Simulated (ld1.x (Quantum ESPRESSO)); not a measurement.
# Mn: generating and testing an ultrasoft potential

Task: generate the file, and judge it by its errors in other configurations, its logarithmic derivatives, its ghosts and its cutoff.

Program: ld1.x (Quantum ESPRESSO) 7.5. Reference atom: LDA (PW92), scalar-relativistic, spherical and spin-unpolarised. All values are calculated.

### 1 Starting point

The settings as typed:

- element: manganese (Mn, Z = 25)
- type: ultrasoft
- frozen core: [Ne]
- valence charge: 15
- reference configuration: 3s2 3p6 3d5 4s2 4p0
- partial waves: 3s (bound): rcut 0.92, rcutus 0.98 bohr; 4s (bound): rcut 0.92, rcutus 0.98 bohr; 3p (bound): rcut 1.45, rcutus 1.65 bohr; 4p (bound, empty): rcut 1.45, rcutus 1.65 bohr; 3d (bound): rcut 1.30, rcutus 1.70 bohr; 3d channel at 1.3 Ry: rcut 1.30, rcutus 1.70 bohr
- local potential: all-electron potential smoothed inside 1.35 bohr (lloc = -2)
- core correction: Bessel-smoothed model core inside 1.15 bohr
- augmentation charge: PSQ, inside the norm-conserving radii

The outer shells as boxes (Hund's rule for the drawing; the calculation is spin-unpolarised):

```
[Ne] core
3s [↑↓]
3p [↑↓][↑↓][↑↓]
3d [↑ ][↑ ][↑ ][↑ ][↑ ]
4s [↑↓]
4p [  ][  ][  ]
```

An earlier all-electron run gives the scale for the radii.

All-electron outer shells of the reference configuration (LDA (PW92), scalar-relativistic, ld1.x):

```json
{"shell": "2s", "level (eV)": "-742.20", "outermost node (bohr)": "0.08", "outermost maximum (bohr)": "0.23"}
{"shell": "2p", "level (eV)": "-629.76", "outermost node (bohr)": "–", "outermost maximum (bohr)": "0.19"}
{"shell": "3s", "level (eV)": "-85.41", "outermost node (bohr)": "0.34", "outermost maximum (bohr)": "0.74"}
{"shell": "3p", "level (eV)": "-54.49", "outermost node (bohr)": "0.31", "outermost maximum (bohr)": "0.75"}
{"shell": "3d", "level (eV)": "-7.01", "outermost node (bohr)": "–", "outermost maximum (bohr)": "0.75"}
{"shell": "4s", "level (eV)": "-5.28", "outermost node (bohr)": "1.06", "outermost maximum (bohr)": "2.47"}
{"shell": "4p", "level (eV)": "-1.47", "outermost node (bohr)": "1.16", "outermost maximum (bohr)": "3.38"}
```

### 2 The generation run

Contents of Mn.in:

```
 &input
   title='Mn', zed=25., rel=1, dft='PW', iswitch=3,
   config='[Ar] 3d5 4s2 4p0',
   nld=3, rlderiv=1.85, eminld=-8.0, emaxld=5.0, deld=0.04
 /
 &inputp
   pseudotype=3, tm=.true., lloc=-2, rcloc=1.35,
   nlcc=.true., new_core_ps=.true., rcore=1.15,
   which_augfun='PSQ', rmatch_augfun_nc=.true.,
   file_pseudopw='Mn.UPF', file_wfcaegen='ae.wfc', file_wfcncgen='nc.wfc', file_beta='beta', file_chi='chi', file_wfcusgen='us.wfc'
 /
6
3S  1  0   2.00   0.00  0.92  0.98  0.0
4S  2  0   2.00   0.00  0.92  0.98  0.0
3P  2  1   6.00   0.00  1.45  1.65  0.0
4P  3  1   0.00   0.00  1.45  1.65  0.0
3D  3  2   5.00   0.00  1.30  1.70  0.0
3D  3  2   0.00   1.30  1.30  1.70  0.0
 &test
   configts(1)='3s2 3p6 3d5 4s2 4p0'
 /
```

Launch:

```bash
ld1.x < Mn.in > Mn.out
```

What the program wrote to Mn.out (without the banner and most projector matrices):

```text
     Program LD1 v.7.5
     --------------------------- All-electron run ----------------------------

     Mn
     scalar relativistic calculation

     atomic number is 25.00
     dft =PW   lsd =0 sic =0 latt =0  beta=0.20 tr2=1.0E-14
     Exchange-correlation= PW
                           (   1   4   0   0   0   0   0)
     mesh =1187 r(mesh) = 100.09544 a.u. xmin = -7.00 dx = 0.01250
     1 Ry =  13.60569312 eV, c = 137.03599908

     n l     nl                  e(Ry)          e(Ha)          e(eV)
     1 0     1S 1( 2.00)      -471.4646      -235.7323     -6414.6023
     2 0     2S 1( 2.00)       -54.5507       -27.2753      -742.1997
     2 1     2P 1( 6.00)       -46.2867       -23.1433      -629.7626
     3 0     3S 1( 2.00)        -6.2773        -3.1387       -85.4073
     3 1     3P 1( 6.00)        -4.0049        -2.0025       -54.4897
     3 2     3D 1( 5.00)        -0.5152        -0.2576        -7.0091
     4 0     4S 1( 2.00)        -0.3883        -0.1941        -5.2828
     4 1     4P 1( 0.00)        -0.1081        -0.0540        -1.4703

     final scf error:  1.7E-15 reached in  31 iterations

     Etot =   -2312.282994 Ry,   -1156.141497 Ha,  -31460.212834 eV

     Ekin =    2336.655913 Ry,    1168.327956 Ha,   31791.823283 eV
     Encl =   -5524.265963 Ry,   -2762.132982 Ha,  -75161.467427 eV
     Eh   =     974.776183 Ry,     487.388092 Ha,   13262.505612 eV
     Exc  =     -99.449127 Ry,     -49.724563 Ha,   -1353.074302 eV

     normalization and overlap integrals

     s(1S/1S) =  1.000000  <r> =   0.0610  <r2> =    0.0050  r(max) =   0.0400
     s(2S/2S) =  1.000000  <r> =   0.2801  <r2> =    0.0927  r(max) =   0.2331
     s(2P/2P) =  1.000000  <r> =   0.2474  <r2> =    0.0753  r(max) =   0.1885
     s(3S/3S) =  1.000000  <r> =   0.8532  <r2> =    0.8413  r(max) =   0.7361
     s(3P/3P) =  1.000000  <r> =   0.9054  <r2> =    0.9685  r(max) =   0.7547
     s(3D/3D) =  1.000000  <r> =   1.2224  <r2> =    2.0235  r(max) =   0.7547
     s(4S/4S) =  1.000000  <r> =   3.0688  <r2> =   10.9442  r(max) =   2.4747
     s(4P/4P) =  1.000000  <r> =   4.4068  <r2> =   23.2062  r(max) =   3.3825

     ------------------------ End of All-electron run ------------------------

     --------------------- Generating US pseudopotential ---------------------

      Generating local potential from pseudized AE potential:
      Matching radius rcloc =   1.3500
      Enforcing V''(0)=0 (lloc=-2)

      Local pseudo, rcloc= 1.358 Estimated cut-off energy=    17.16 Ry

      Computing core charge for nlcc:

       r > 1.15 : true rho core
      Core charge pseudized with two Bessel functions
      Integrated core pseudo-charge :   0.02
      Wfc-us  3S rcutus= 0.981  Estimated cut-off energy=    50.96 Ry
      Wfc-us  4S rcutus= 0.981  Estimated cut-off energy=    71.37 Ry
      Wfc-us  3P rcutus= 1.659  Estimated cut-off energy=    31.10 Ry
      Wfc-us  4P rcutus= 1.659  Estimated cut-off energy=    58.98 Ry
      Wfc-us  3D rcutus= 1.701  Estimated cut-off energy=    40.15 Ry
      Wfc-us  3D rcutus= 1.701  Estimated cut-off energy=    71.50 Ry

     Q pseudized with Bessel functions
     Expected ecutrho=     311.8243 due to l1=  0   l2=  2

     ------------------- End of pseudopotential generation -------------------

     [... the all-electron block is printed once more ...]


     Computing logarithmic derivative in   1.84484
     Computing logarithmic derivative in   1.84484
     Computing the partial wave expansion
     R is outside the sphere for l=    0 j= 0.00
     R is outside the sphere for l=    0 j= 0.00
     R is outside the sphere for l=    1 j= 0.00
     R is outside the sphere for l=    1 j= 0.00
     R is outside the sphere for l=    2 j= 0.00
     R is outside the sphere for l=    2 j= 0.00

     ---------------------- Testing the pseudopotential ----------------------

     Mn
     scalar relativistic calculation

     atomic number is 25.00   valence charge is 15.00
     dft =PW   lsd =0 sic =0 latt =0  beta=0.20 tr2=1.0E-14
     mesh =1187 r(mesh) = 100.09544 xmin = -7.00 dx = 0.01250

     n l     nl             e AE (Ry)        e PS (Ry)    De AE-PS (Ry)
     1 0     3S   1( 2.00)       -6.27732       -6.27727       -0.00005
     2 1     3P   1( 6.00)       -4.00492       -4.00487       -0.00005
     3 2     3D   1( 5.00)       -0.51516       -0.51512       -0.00004
     2 0     4S   1( 2.00)       -0.38828       -0.38827       -0.00001
     3 1     4P   1( 0.00)       -0.10807       -0.10806       -0.00000

     eps = 8.0E-16  iter =  6

     Etot =   -2312.282994 Ry,   -1156.141497 Ha,  -31460.212834 eV
     Etotps =  -209.093626 Ry,    -104.546813 Ha,   -2844.863708 eV

     Ekin =      44.464018 Ry,      22.232009 Ha,     604.963779 eV
     Encl =    -408.889266 Ry,    -204.444633 Ha,   -5563.221881 eV
     Ehrt =     176.012359 Ry,      88.006179 Ha,    2394.770139 eV
     Ecxc =     -22.010943 Ry,     -11.005471 Ha,    -299.474132 eV
     (Ecc =      -0.008892 Ry,      -0.004446 Ha,      -0.120986 eV)
     Epseu=       1.330207 Ry,       0.665103 Ha,      18.098386 eV

     ---------------------- End of pseudopotential test ----------------------
```

Run time: 2.8 s. Hardware: 1 thread of Intel Xeon Platinum 8488C, shared host. This counts the later configuration tests of the new file too.

All-electron and pseudo partial waves u(r) = r·R(r), from the program's wave files:

```csv
r (bohr),3d AE,3d PS
0.085,0.0402,0.0011
0.170,0.1810,0.0088
0.255,0.3650,0.0285
0.340,0.5403,0.0641
0.425,0.6818,0.1170
0.510,0.7831,0.1860
0.595,0.8466,0.2675
0.680,0.8788,0.3559
0.765,0.8870,0.4447
0.850,0.8777,0.5269
0.935,0.8565,0.5965
1.020,0.8273,0.6488
1.105,0.7933,0.6813
1.190,0.7566,0.6940
1.275,0.7187,0.6888
1.360,0.6806,0.6693
1.445,0.6431,0.6403
1.530,0.6066,0.6064
1.615,0.5715,0.5715
1.700,0.5379,0.5379
1.785,0.5059,0.5059
1.870,0.4756,0.4756
1.955,0.4470,0.4470
2.040,0.4200,0.4200
2.125,0.3946,0.3946
2.210,0.3707,0.3707
```

[end of part 1 of 2]
